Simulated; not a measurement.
**C2H4BClSi: single point in a Gaussian basis in Python**

A script is to give a single point in a Gaussian basis; the system is C2H4BClSi.

Program: an electronic-structure code through its Python package. Level of theory: PBE/def2-TZVP. These are calculated values, not measurements.

## (1) Starting point

Bond lengths: B1–C2 1.508 Å, C2–C3 1.445 Å, C3–Cl4 1.790 Å, C2–Si5 1.719 Å, C3–Si5 1.711 Å, B1–H6 1.226 Å, B1–H7 1.205 Å, Si5–H8 1.427 Å, Si5–H9 1.513 Å. Angles (14 of 15 angles, heavy atoms first): B1–C2–C3 147.1°, B1–C2–Si5 148.0°, C3–C2–Si5 64.8°, C2–C3–Cl4 147.6°, C2–C3–Si5 65.4°, Cl4–C3–Si5 146.5°, C2–Si5–C3 49.8°, C2–B1–H6 122.1°, C2–B1–H7 122.5°, C2–Si5–H8 114.6°, C2–Si5–H9 114.3°, C3–Si5–H8 112.9°, C3–Si5–H9 115.7°, H6–B1–H7 115.3°.

The script holds or builds the structure itself.

## (2) The script

Contents of energy_c2h4bclsi.py:

```python
"""Single point of C2H4BClSi."""

import dft as az

GEOMETRY = """
B    -0.26180    1.73570   -0.28240
C    -0.02890    0.25600   -0.11250
C     0.47320   -0.96830   -0.69320
Cl    1.34300   -1.75350   -2.04680
Si   -0.12800   -1.12910    0.90040
H    -0.82230    2.40930    0.57450
H     0.01280    2.32130   -1.29870
H    -1.41670   -1.74050    0.94810
H     0.91720   -1.17730    1.99360
"""

geometry = az.Crystal.molecule()
for line in GEOMETRY.strip().splitlines():
    symbol, *xyz = line.split()
    geometry = geometry.atom(symbol, [float(v) for v in xyz])

model = (
    geometry.calculation()
    .basis(gaussian="def2-TZVP")
    .functional("pbe")
)
done = model.run()
r = done.report

for key in ("converged", "free_energy_ev", "reference_energy_ev", "n_frozen", "n_occupied", "n_virtual"):
    print(f"{key:22s} {r[key]}")
```

## (3) Launch

On the command line:

```
> python energy_c2h4bclsi.py
```

Standard output:

```text
converged              True
free_energy_ev         -23200.578369324823
reference_energy_ev    -23200.578369324823
n_frozen               0
n_occupied             [26, 26]
n_virtual              [165, 165]
```

Run time: 2.3 s. Hardware: 1 thread of AMD EPYC 9R45 (Zen 5), shared host; peak memory 0.29 GiB.

Lines on the test bed's own set-up are left out of the output.

A comment line of the script is reworded here; the code is as run.

## (4) The run's own record

From the engine's report, whether the script printed it or not:

| item | value |
| --- | --- |
| SCF cycles in all | 21 |
| orbitals | 191 |
| total energy (eV) | -23200.57837 |

## (5) Again, from the shell

The engine's input of that run, saved to a file, gives the whole log.

Contents of input.yaml:

```yaml
crystal:
  periodic: [false, false, false]
  atoms:
    - { symbol: B, position_ang: [-0.2618, 1.7357, -0.2824] }
    - { symbol: C, position_ang: [-0.0289, 0.256, -0.1125] }
    - { symbol: C, position_ang: [0.4732, -0.9683, -0.6932] }
    - { symbol: Cl, position_ang: [1.343, -1.7535, -2.0468] }
    - { symbol: Si, position_ang: [-0.128, -1.1291, 0.9004] }
    - { symbol: H, position_ang: [-0.8223, 2.4093, 0.5745] }
    - { symbol: H, position_ang: [0.0128, 2.3213, -1.2987] }
    - { symbol: H, position_ang: [-1.4167, -1.7405, 0.9481] }
    - { symbol: H, position_ang: [0.9172, -1.1773, 1.9936] }
basis:
  gaussian: { orbitals: def2-TZVP }
hamiltonian:
  xc: pbe
```

On the command line:

```
> dft run input.yaml --threads 1 --pin off --max-ram 4096MiB --backend cpu --events-out ev --progress --plain --runs-dir out
```

Standard output:

```text
Warning: RAYON_NUM_THREADS=1 ignored (pool sized by the plan → 1); use --threads N
Engine: dft, x86_64-unknown-linux-gnu
Functional definition: PBE
  parameter kappa = 0.804
  parameter beta = 0.06672455060314922
  exchange = pbe_x(kappa = kappa, mu = beta*pi^2/3)
  correlation = pbe_c(beta = beta)
1213 factors; their error is unknown
mean field evaluation 1: about -23177.0643 eV, gradient 9.4e1 eV
mean field evaluation 2: about -22945.3083 eV, gradient 2.7e2 eV
mean field evaluation 4: about -23183.8628 eV, gradient 7.9e1 eV
mean field evaluation 8: about -23200.5942 eV, gradient 3.0e-1 eV
mean field evaluation 16: about -23200.5783 eV, gradient 9.3e-4 eV
mean field -23200.57832085 eV, -852.6055273745 hartree, gradient 5.0e-5 eV, S^2 0.000000; 0 other end points of the search recorded, 0 dependent functions left out
reference -23200.57836932 eV, -852.6055291559 hartree; 26, 26 occupied and 165, 165 virtual orbitals, 1213 factors
Total energy: -23200.57836932 eV, -852.6055291559 hartree
```

It took 2 s on 1 thread of AMD EPYC 9R45 (Zen 5), shared host; peak memory 0.24 GiB.

Script and command line differ by 0.000 meV in the energy.

## (6) Summary of results

```
    quantity           value
total energy  -23200.5784 eV
```

In words: The run converged in 21 cycles with 191 orbitals. The geometry is a force-field or estimated start, not a minimum of this method, and the basis set is short of its limit.
